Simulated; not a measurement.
**O on a two-dimensional sheet of GeSe of the puckered type: a line through a two-coordinate scan**

Aim: follow the energy of O on a two-dimensional sheet of GeSe of the puckered type (4 atoms of substrate and one adsorbate in a 1 × 1 cell) along one coordinate, position of O5 along the first surface vector, from above Se3, with the other held at position of O5 along the second surface vector, from above Se3 = 0.333.

Program: an electronic-structure code. Level of theory: DFT PBE+D3(BJ), scalar-relativistic, plane waves, PAW. These are calculated values, not measurements.

1 further run of the same task is left out (set aside as unsound or not needed).

## (1) The starting structure

Symmetry: P1, No. 1, triclinic system. The conventional cell has a = 3.962 Å, b = 4.235 Å, c = 19.703 Å, α = 90.00°, β = 90.00°, γ = 90.00°. Ge (site symmetry 1) has 5 Se at 2.54 to 3.16 Å and 1 O at 3.46 Å as nearest neighbours. Around Ge (site symmetry 1) lie 3 Se at 2.54 to 2.66 Å. Se (site symmetry 1) is surrounded by 3 Ge at 2.54 to 2.66 Å. O (site symmetry 1) has 1 Se at 3.10 Å and 1 Ge at 3.46 Å as nearest neighbours.

As a file:

```
CELL_PARAMETERS angstrom
4.23511 0.00000 0.00000
0.00000 3.96208 0.00000
0.00000 0.00000 19.70287
ATOMIC_POSITIONS crystal
Ge 0.07062 0.25000 0.33049
Ge 0.57062 0.75000 0.20765
Se 0.48938 0.75000 0.33512
Se 0.98938 0.25000 0.20302
O 0.48938 0.08333 0.47723
```

This is the geometry of the first run shown, built on a cell relaxed beforehand with the same method.

## (2) What is varied

Atoms count from 1 in the order of the input.

O is moved over the surface cell at a fixed height above a rigid substrate; the origin of the map has the adsorbate above Se3; the height is held at 2.80 Å.

The axes are (1) position of O5 along the first surface vector, from above Se3: 6 values from 0.000 to 0.833, periodic; (2) position of O5 along the second surface vector, from above Se3: 6 values from 0.000 to 0.833, periodic.

Nothing else is relaxed. Points are written as (first, second).

The two vectors of the plane (Å): (4.235, 0.000, 0.000); (0.000, 3.962, 0.000).

## (3) Grid point (0/6, 2/6) of the map's two axes

A dipole layer in the vacuum cancels the field that periodic copies would set up if the slab's two faces differ.

The input, input.yaml:

```yaml
crystal:
  lattice:
    - [4.2351072793, 0.0, 0.0]
    - [0.0, 3.9620833977, 0.0]
    - [0.0, 0.0, 19.7028722899]
  atoms:
    - { symbol: Ge, position: [0.0706158829, 0.25, 0.3304911327] }
    - { symbol: Ge, position: [0.5706158829, 0.75, 0.2076472734] }
    - { symbol: Se, position: [0.4893841171, 0.75, 0.3351223209] }
    - { symbol: Se, position: [0.9893841171, 0.25, 0.2030160852] }
    - { symbol: O, position: [0.4893841171, 1.0833333333, 0.4772335805], spin: 2.0 }
basis:
  ecutwfc: 420
kpoints:
  mp_grid: { grid: [6, 7, 1] }
hamiltonian:
  xc: pbe
  pseudopotentials: { kind: paw, paw: { folder: soft_1 } }
  dispersion: d3bj
scf:
  occupations: { method: gaussian, width: 0.05 }
output:
  forces: true
  eigenvalues: true
  populations: true
magnetization:
  spin_polarized: true
efield:
  axis: 3
  dipole_correction: true
  ramp_width: 0.04
```

The run is started by

```
dft run input.yaml --threads 2 --pin off --max-ram 6144MiB --backend cpu --events-out ev --progress --plain --runs-dir out
```

Output, cut to the lines that bear on the results:

```text
Warning: RAYON_NUM_THREADS=2 ignored (pool sized by the plan → 2); use --threads N
[...]
Pseudopotentials: kind: paw
Pseudopotential: Ge, paw, valence charge 14, recommended cutoff 420 eV (normal), <dir>
Pseudopotential: Se, paw, valence charge 16, recommended cutoff 420 eV (normal), <dir>
Pseudopotential: O, paw, valence charge 6, recommended cutoff 420 eV (normal), <dir>
Functional definition: PBE
[...]
Crystal: 5 atoms, lattice volume = 330.611 Å³
Basis set: ecut = 420 eV, 6443 PW (Γ), exchange–correlation on 60×54×270 points (8 copies of the dense FFT grid, shifted against one another)
Bands: 41, of which v1, the nominal top of the filled ones, is band 33 counted from 1 (32 counted from 0)
Symmetry: 1 space group operations
k-points: 22 of 42 (time reversal used)
[...]
Starting moments: Σ|m| = 2 μB on 1 of 5 sites
[...]
SCF iter   1: F=—  HF=-20093.996520 eV  |F-HF|=—  |Δ(HF+E_count)|=         —  Δρ=6.38e-2 (↑8.25e-3 ↓6.38e-2)  dr2=5.53e1  dr2_m=2.85e0  M=0.117 μB ∫|m|=0.400 μB  β_m=0.30  ethr=3.10e-3  p=0.000 e·Å  D=4.78e-6 V/Å  ΔV_dip=-0.00 eV  dr2_dipole=1.68e1  V_vac-E_F(+/−)=6.54/6.54 eV  ⟨swp⟩=8.9  [...]
spin=Collinear: Resta preconditioning applied to the charge; magnetization (m = ρ↑ − ρ↓) channel mixes plain (no charge-response kernel on spin).
[...]
spin-set hold released at iteration 5 (site moments contracting): the magnetisation degrees of freedom join the quasi-Newton model from the next iteration; the mixer history was flushed
[...]
Magnetization: 1.9514 μB (33.9757 up, 32.0243 down)
Absolute magnetization: 1.9970 μB (∫|ρ↑−ρ↓|, with the PAW one-centre terms)
Spin contamination: 0.0201 ħ² per cell (⟨S²⟩ above its minimum at these occupations)
Per-site moments (μB) at R_I (Å): [(0.004622340267693641, 1.0457189376960017), (0.022287974999888594, 1.0457189376960017), (0.041601459313241794, 1.0457189376960017), (0.012761079557699192, 1.0457189376960017), (1.7733080099558765, 1.277034570274723)]
Free energy (F): -20092.139780 eV
[...]
E sigma→0 (E₀):  -20092.138722 eV
Entropy (-TS):   -0.002117 eV (-0.423 meV/atom)
Fermi energy:    -1.676410 eV
Dipole field:    D = -0.111865 V/Å  (p = -0.204386 e·Å, saw-weighted, corrected)
Work function:   Φ+ = 6.8658 eV   Φ− = 4.6617 eV
Levels:          The Fermi level and band energies are counted from a zero that moves with the ramp; work functions are not
[...]
--- Forces (eV/Å), atoms counted from 1 ---
  atom   1  Ge     0.03880777    -0.04916204     0.40372864
  atom   2  Ge     0.05867929     0.02174682     0.09796639
  atom   3  Se    -0.00790488     0.09265941     0.11016410
  atom   4  Se    -0.05026663    -0.00514530    -0.21769403
  atom   5  O     -0.03931577    -0.06009595    -0.39417383
[...]
--- Band table (eV; the first three rows and the last of 44) ---
[...]
--- Löwdin populations: 5 sites ---
  site symbol       q [e]    m [muB]
     0     Ge     13.7629     0.0012
     1     Ge     13.8207     0.0517
     2     Se     16.0138     0.0483
     3     Se     16.1050     0.0184
     4      O      6.1304     1.8329
  spilling = 0.002534 (of n_electrons = 66.000000)
```

Run time: 37 s. Hardware: 2 threads of Intel Xeon 6975P-C (Granite Rapids), shared host; peak memory 0.8 GiB.

From the log: work function 6.87 eV (top face), 4.66 eV (bottom face); dipole along +c -0.204 e·Å per cell.

## (4) Grid point (1/6, 2/6) of the map's two axes

Edit input.yaml of step 3 so:

```diff
@@ -10,3 +10,3 @@
     - { symbol: Se, position: [0.9893841171, 0.25, 0.2030160852] }
-    - { symbol: O, position: [0.4893841171, 1.0833333333, 0.4772335805], spin: 2.0 }
+    - { symbol: O, position: [0.6560507838, 1.0833333333, 0.4772335805], spin: 2.0 }
 basis:
```

The run is started by

```
dft run input.yaml --threads 2 --pin off --max-ram 6144MiB --backend cpu --events-out ev --progress --plain --runs-dir out
```

Output, cut to the lines that bear on the results:

```text
[...]
SCF converged after 41 iterations
Magnetization: 1.9310 μB (33.9655 up, 32.0345 down)
Absolute magnetization: 1.9730 μB (∫|ρ↑−ρ↓|, with the PAW one-centre terms)
Spin contamination: 0.0224 ħ² per cell (⟨S²⟩ above its minimum at these occupations)
Per-site moments (μB) at R_I (Å): [(0.005609263000805837, 1.0457189376960017), (0.016445738355204395, 1.0457189376960017), (0.03518247935540323, 1.0457189376960017), (0.010190782774490101, 1.0457189376960017), (1.7812358093892513, 1.3098066843992424)]
Free energy (F): -20092.110796 eV
[...]
E sigma→0 (E₀):  -20092.109514 eV
Entropy (-TS):   -0.002564 eV (-0.513 meV/atom)
Fermi energy:    -1.707853 eV
Dipole field:    D = -0.114178 V/Å  (p = -0.208611 e·Å, saw-weighted, corrected)
Work function:   Φ+ = 6.9407 eV   Φ− = 4.6910 eV
Levels:          The Fermi level and band energies are counted from a zero that moves with the ramp; work functions are not
[...]
--- Forces (eV/Å), atoms counted from 1 ---
  atom   1  Ge    -0.10209571    -0.02924664     0.35748833
  atom   2  Ge     0.05695604     0.01334981     0.09487151
  atom   3  Se     0.10619295     0.06080056     0.09668127
  atom   4  Se    -0.06123634     0.00025167    -0.22625077
  atom   5  O      0.00018444    -0.04515542    -0.32280761
[...]
--- Band table (eV; the first three rows and the last of 44) ---
[...]
--- Löwdin populations: 5 sites ---
  site symbol       q [e]    m [muB]
     0     Ge     13.7583     0.0043
     1     Ge     13.8215     0.0379
     2     Se     16.0204     0.0404
     3     Se     16.1027     0.0151
     4      O      6.1301     1.8346
  spilling = 0.002531 (of n_electrons = 66.000000)
```

Run time: 54 s. Hardware: 2 threads of Intel Xeon 6975P-C (Granite Rapids), shared host; peak memory 0.82 GiB.

This gives work function 6.94 eV (top face), 4.69 eV (bottom face); dipole along +c -0.209 e·Å per cell.

## (5) Grid point (2/6, 2/6) of the map's two axes

Edit input.yaml of step 4 so:

```diff
@@ -10,3 +10,3 @@
     - { symbol: Se, position: [0.9893841171, 0.25, 0.2030160852] }
-    - { symbol: O, position: [0.6560507838, 1.0833333333, 0.4772335805], spin: 2.0 }
+    - { symbol: O, position: [0.8227174505, 1.0833333333, 0.4772335805], spin: 2.0 }
 basis:
```

The run is started by

```
dft run input.yaml --threads 2 --pin off --max-ram 6144MiB --backend cpu --events-out ev --progress --plain --runs-dir out
```

Output, cut to the lines that bear on the results:

```text
[...]
at 8 of the mixer's solves, the last at iteration 28, it left a direction of its history that read negative out of its fit and stepped the other way along it
SCF converged after 48 iterations
Stability not told: the lowest value that the SCF's own minimisation read on its close, 6.4e-2 (residual 1.9e-4), is positive but too near zero to vouch for directions that it does not look along, and a probe of this close did not settle it: no lower mode is shown, and none is ruled out
Magnetization: 1.9856 μB (33.9928 up, 32.0072 down)
Absolute magnetization: 2.0321 μB (∫|ρ↑−ρ↓|, with the PAW one-centre terms)
Spin contamination: 0.0113 ħ² per cell (⟨S²⟩ above its minimum at these occupations)
[...]
Entropy (-TS):   -0.001008 eV (-0.202 meV/atom)
Fermi energy:    -1.670672 eV
Dipole field:    D = -0.113774 V/Å  (p = -0.207873 e·Å, saw-weighted, corrected)
Work function:   Φ+ = 6.8655 eV   Φ− = 4.6238 eV
Levels:          The Fermi level and band energies are counted from a zero that moves with the ramp; work functions are not
[...]
--- Forces (eV/Å), atoms counted from 1 ---
  atom   1  Ge     0.04641578    -0.06213524     0.44648628
  atom   2  Ge    -0.03125322     0.00552583     0.03437303
  atom   3  Se    -0.04966776     0.02996069     0.05759404
  atom   4  Se    -0.03714228    -0.00468483    -0.06808069
  atom   5  O      0.07166589     0.03134135    -0.47037232
[...]
--- Band table (eV; the first three rows and the last of 44) ---
[...]
--- Löwdin populations: 5 sites ---
  site symbol       q [e]    m [muB]
     0     Ge     13.7517     0.0258
     1     Ge     13.8313     0.0160
     2     Se     16.0244     0.0545
     3     Se     16.0962     0.0587
     4      O      6.1296     1.8301
  spilling = 0.002527 (of n_electrons = 66.000000)
```

It took 3.3 min on 2 threads of Intel Xeon 6975P-C (Granite Rapids), shared host; peak memory 1.4 GiB.

This gives work function 6.87 eV (top face), 4.62 eV (bottom face); gap on the mesh 0.09 eV, too small against the smearing to count; dipole along +c -0.208 e·Å per cell.

## (6) Grid point (3/6, 2/6) of the map's two axes

Edit input.yaml of step 5 so:

```diff
@@ -10,3 +10,3 @@
     - { symbol: Se, position: [0.9893841171, 0.25, 0.2030160852] }
-    - { symbol: O, position: [0.8227174505, 1.0833333333, 0.4772335805], spin: 2.0 }
+    - { symbol: O, position: [0.9893841171, 1.0833333333, 0.4772335805], spin: 2.0 }
 basis:
```

The run is started by

```
dft run input.yaml --threads 2 --pin off --max-ram 6144MiB --backend cpu --events-out ev --progress --plain --runs-dir out
```

Output, cut to the lines that bear on the results:

```text
Warning: RAYON_NUM_THREADS=2 ignored (pool sized by the plan → 2); use --threads N
[...]
[... 5 set-up lines as earlier in the session ...]
[...]
Crystal: 5 atoms, lattice volume = 330.611 Å³
Basis set: ecut = 420 eV, 6443 PW (Γ), exchange–correlation on 60×54×270 points (8 copies of the dense FFT grid, shifted against one another)
Bands: 41, of which v1, the nominal top of the filled ones, is band 33 counted from 1 (32 counted from 0)
[... 1 set-up line as earlier in the session ...]
k-points: 22 of 42 (time reversal used)
[...]
Starting moments: Σ|m| = 2 μB on 1 of 5 sites
[...]
Free energy (F): -20092.192613 eV
[...]
E sigma→0 (E₀):  -20092.191613 eV
Entropy (-TS):   -0.002001 eV (-0.400 meV/atom)
Fermi energy:    -1.752355 eV
Dipole field:    D = -0.122262 V/Å  (p = -0.223382 e·Å, saw-weighted, corrected)
Work function:   Φ+ = 7.0705 eV   Φ− = 4.6616 eV
Levels:          The Fermi level and band energies are counted from a zero that moves with the ramp; work functions are not
[...]
--- Forces (eV/Å), atoms counted from 1 ---
  atom   1  Ge     0.10832344    -0.10085246     0.59495992
  atom   2  Ge    -0.05539226    -0.00140943     0.01107399
  atom   3  Se    -0.04688225     0.02650100     0.01468456
  atom   4  Se    -0.03414811    -0.01107622    -0.07271273
  atom   5  O      0.02809650     0.08683591    -0.54801427
[...]
--- Band table (eV; the first three rows and the last of 44) ---
[...]
--- Löwdin populations: 5 sites ---
  site symbol       q [e]    m [muB]
     0     Ge     13.7424     0.0362
     1     Ge     13.8365     0.0031
     2     Se     16.0238     0.0451
     3     Se     16.0923     0.0730
     4      O      6.1377     1.8035
  spilling = 0.002535 (of n_electrons = 66.000000)
```

It took 47 s on 2 threads of Intel Xeon 6975P-C (Granite Rapids), shared host; peak memory 0.79 GiB.

Read from this run: work function 7.07 eV (top face), 4.66 eV (bottom face); gap on the mesh 0.05 eV, too small against the smearing to count; dipole along +c -0.223 e·Å per cell.

## (7) Point (4/6, 2/6) of the map's two axes

Edit input.yaml of step 6 so:

```diff
@@ -10,3 +10,3 @@
     - { symbol: Se, position: [0.9893841171, 0.25, 0.2030160852] }
-    - { symbol: O, position: [0.9893841171, 1.0833333333, 0.4772335805], spin: 2.0 }
+    - { symbol: O, position: [1.1560507838, 1.0833333333, 0.4772335805], spin: 2.0 }
 basis:
```

The run is started by

```
dft run input.yaml --threads 2 --pin off --max-ram 6144MiB --backend cpu --events-out ev --progress --plain --runs-dir out
```

Output, cut to the lines that bear on the results:

```text
Warning: RAYON_NUM_THREADS=2 ignored (pool sized by the plan → 2); use --threads N
[...]
[... 5 set-up lines as earlier in the session ...]
[...]
Crystal: 5 atoms, lattice volume = 330.611 Å³
Basis set: ecut = 420 eV, 6443 PW (Γ), exchange–correlation on 60×54×270 points (8 copies of the dense FFT grid, shifted against one another)
Bands: 41, of which v1, the nominal top of the filled ones, is band 33 counted from 1 (32 counted from 0)
[... 1 set-up line as earlier in the session ...]
k-points: 22 of 42 (time reversal used)
[...]
Starting moments: Σ|m| = 2 μB on 1 of 5 sites
[...]
Free energy (F): -20092.189290 eV
[...]
E sigma→0 (E₀):  -20092.187984 eV
Entropy (-TS):   -0.002612 eV (-0.522 meV/atom)
Fermi energy:    -1.791984 eV
Dipole field:    D = -0.121585 V/Å  (p = -0.222144 e·Å, saw-weighted, corrected)
Work function:   Φ+ = 7.1138 eV   Φ− = 4.7182 eV
Levels:          The Fermi level and band energies are counted from a zero that moves with the ramp; work functions are not
[...]
--- Forces (eV/Å), atoms counted from 1 ---
  atom   1  Ge     0.15926916    -0.06236276     0.62933921
  atom   2  Ge    -0.04894837    -0.01250621     0.02070983
  atom   3  Se    -0.04350654    -0.01652456     0.04523563
  atom   4  Se    -0.03760052    -0.00676857    -0.17574923
  atom   5  O     -0.02921586     0.09815479    -0.51953512
[...]
--- Band table (eV; the first three rows and the last of 44) ---
[...]
--- Löwdin populations: 5 sites ---
  site symbol       q [e]    m [muB]
     0     Ge     13.7473     0.0228
     1     Ge     13.8302     0.0140
     2     Se     16.0191     0.0376
     3     Se     16.0983     0.0462
     4      O      6.1375     1.7979
  spilling = 0.002538 (of n_electrons = 66.000000)
```

Wall time 3.1 min (2 threads of Intel Xeon 6975P-C (Granite Rapids), shared host); peak memory 1.4 GiB.

This gives work function 7.11 eV (top face), 4.72 eV (bottom face); dipole along +c -0.222 e·Å per cell.

## (8) Point (5/6, 2/6) of the map's two axes

Edit input.yaml of step 7 so:

```diff
@@ -10,3 +10,3 @@
     - { symbol: Se, position: [0.9893841171, 0.25, 0.2030160852] }
-    - { symbol: O, position: [1.1560507838, 1.0833333333, 0.4772335805], spin: 2.0 }
+    - { symbol: O, position: [1.3227174505, 1.0833333333, 0.4772335805], spin: 2.0 }
 basis:
```

The run is started by

```
dft run input.yaml --threads 2 --pin off --max-ram 6144MiB --backend cpu --events-out ev --progress --plain --runs-dir out
```

Output, cut to the lines that bear on the results:

```text
Warning: RAYON_NUM_THREADS=2 ignored (pool sized by the plan → 2); use --threads N
[...]
[... 5 set-up lines as earlier in the session ...]
[...]
Crystal: 5 atoms, lattice volume = 330.611 Å³
Basis set: ecut = 420 eV, 6443 PW (Γ), exchange–correlation on 60×54×270 points (8 copies of the dense FFT grid, shifted against one another)
Bands: 41, of which v1, the nominal top of the filled ones, is band 33 counted from 1 (32 counted from 0)
[... 1 set-up line as earlier in the session ...]
k-points: 22 of 42 (time reversal used)
[...]
Starting moments: Σ|m| = 2 μB on 1 of 5 sites
[...]
Free energy (F): -20092.163899 eV
[...]
E sigma→0 (E₀):  -20092.162077 eV
Entropy (-TS):   -0.003646 eV (-0.729 meV/atom)
Fermi energy:    -1.824803 eV
Dipole field:    D = -0.116297 V/Å  (p = -0.212483 e·Å, saw-weighted, corrected)
Work function:   Φ+ = 7.0960 eV   Φ− = 4.8046 eV
Levels:          The Fermi level and band energies are counted from a zero that moves with the ramp; work functions are not
[...]
--- Forces (eV/Å), atoms counted from 1 ---
  atom   1  Ge     0.05014689    -0.06740219     0.53576707
  atom   2  Ge     0.04223761     0.01343036     0.09421714
  atom   3  Se    -0.01947386     0.07109567     0.08483548
  atom   4  Se    -0.05065608    -0.00899359    -0.30741881
  atom   5  O     -0.02224757    -0.00812961    -0.40741275
[...]
--- Band table (eV; the first three rows and the last of 44) ---
[...]
--- Löwdin populations: 5 sites ---
  site symbol       q [e]    m [muB]
     0     Ge     13.7577    -0.0026
     1     Ge     13.8211     0.0404
     2     Se     16.0158     0.0400
     3     Se     16.1052     0.0162
     4      O      6.1326     1.8128
  spilling = 0.002538 (of n_electrons = 66.000000)
```

Run time: 32 s. Hardware: 2 threads of Intel Xeon 6975P-C (Granite Rapids), shared host; peak memory 0.83 GiB.

This gives work function 7.10 eV (top face), 4.80 eV (bottom face); dipole along +c -0.212 e·Å per cell.

## (9) What came out

| position of O5 along the first surface vector, from above Se3 | step | energy (meV) | slope (meV per unit fraction) | band gap on the k-mesh (eV) | magnetic moment (μB per cell) | dipole moment (e·Å) |
| --- | --- | --- | --- | --- | --- | --- |
| 0.000 | 3 | 53 | 166 | 0.000 | 1.951 | −0.204 |
| 0.167 | 4 | 82 | −1 | 0.000 | 1.931 | −0.209 |
| 0.333 | 5 | 43 | −304 | 0.094 | 1.986 | −0.208 |
| 0.500 | 6 | 0 | −119 | 0.051 | 1.962 | −0.223 |
| 0.667 | 7 | 3.3 | 124 | 0.000 | 1.918 | −0.222 |
| 0.833 | 8 | 29 | 94 | 0.000 | 1.905 | −0.212 |

Energies count from the lowest point of the line. Slopes come from the forces (and the stress, where the cell changes), not from differences of energies.

**Reading.** Along the line the energy is lowest at 0.500. A fit to energies and slopes at the lowest point and its two neighbours puts the minimum at 0.5642, with a curvature of about 1600 meV per (unit fraction)². The highest point computed, at 0.167, lies 82 meV above the lowest. The gap on the mesh reads zero on part of the line; semilocal functionals close small gaps early. This is one cut through a surface in two coordinates; the map's lowest point lies off it. The host is rigid and the atom is kept to this plane, so wells and barriers of the map are not those of diffusion. The gap on the mesh closes on part of the grid.
